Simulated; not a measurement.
C₂H₃AlO, SMILES C=[C]1[O][AlH]1: vertical energies of changing the electron count, run with the program's Python interface.

Script `ip.py`:
```python
# -*- coding: utf-8 -*-
import dft as az

params = {
    "basis": "pcseg-2",
    "functional": "pbe0",
}


def total_energy(molecule, charge=0, unpaired=0):
    calc = (
        molecule.calculation()
        .basis(gaussian=params["basis"])
        .functional(params["functional"])
    )
    if charge:
        calc = calc.charge(charge)
    if unpaired:
        calc = calc.spin("collinear", total=unpaired)
    report = calc.run().report
    if report["published_state_doubts"]:
        print("  doubts:", report["published_state_doubts"])
    return report["free_energy_ev"]

molecule = (
    az.Crystal.molecule()
    .atom("C", (-0.5298, 0.8395, 0.8951))
    .atom("C", (0.1857, -0.021, 0.2926))
    .atom("O", (1.3388, -0.9257, 0.3524))
    .atom("Al", (0.5772, -0.9731, -1.1689))
    .atom("H", (-0.3561, 1.1962, 1.8751))
    .atom("H", (-1.4256, 1.3196, 0.3562))
    .atom("H", (0.271, -1.5036, -2.6482))
)

parent = total_energy(molecule, 0, 0)
cation = total_energy(molecule, 1, 1)
print(f"E(N)   = {parent:.5f} eV")
print(f"E(N-1) = {cation:.5f} eV  (1 unpaired)")
print(f"vertical ionisation energy {cation - parent:.3f} eV")
```

What does it cost to change the electron count at this fixed geometry?

At this unrelaxed geometry removing an electron costs 8.60 eV.

The run itself:

```console
$ python ip.py
E(N)   = -10758.38127 eV
E(N-1) = -10749.78432 eV  (1 unpaired)
vertical ionisation energy 8.597 eV
```

Reading the output:
- Total energies depend on the basis set; only differences at equal settings carry meaning.
- The geometry is a force-field or estimated start, not a minimum of this method, and the basis set is short of its limit. All parts are taken at fixed geometry, without zero-point energy. At an unrelaxed start these energies can be a whole eV from those at the minimum, and a small affinity can change sign.
- Finished in 32 s on 1 thread of Arm Neoverse N1, on a shared host, peak memory 0.4 GiB.
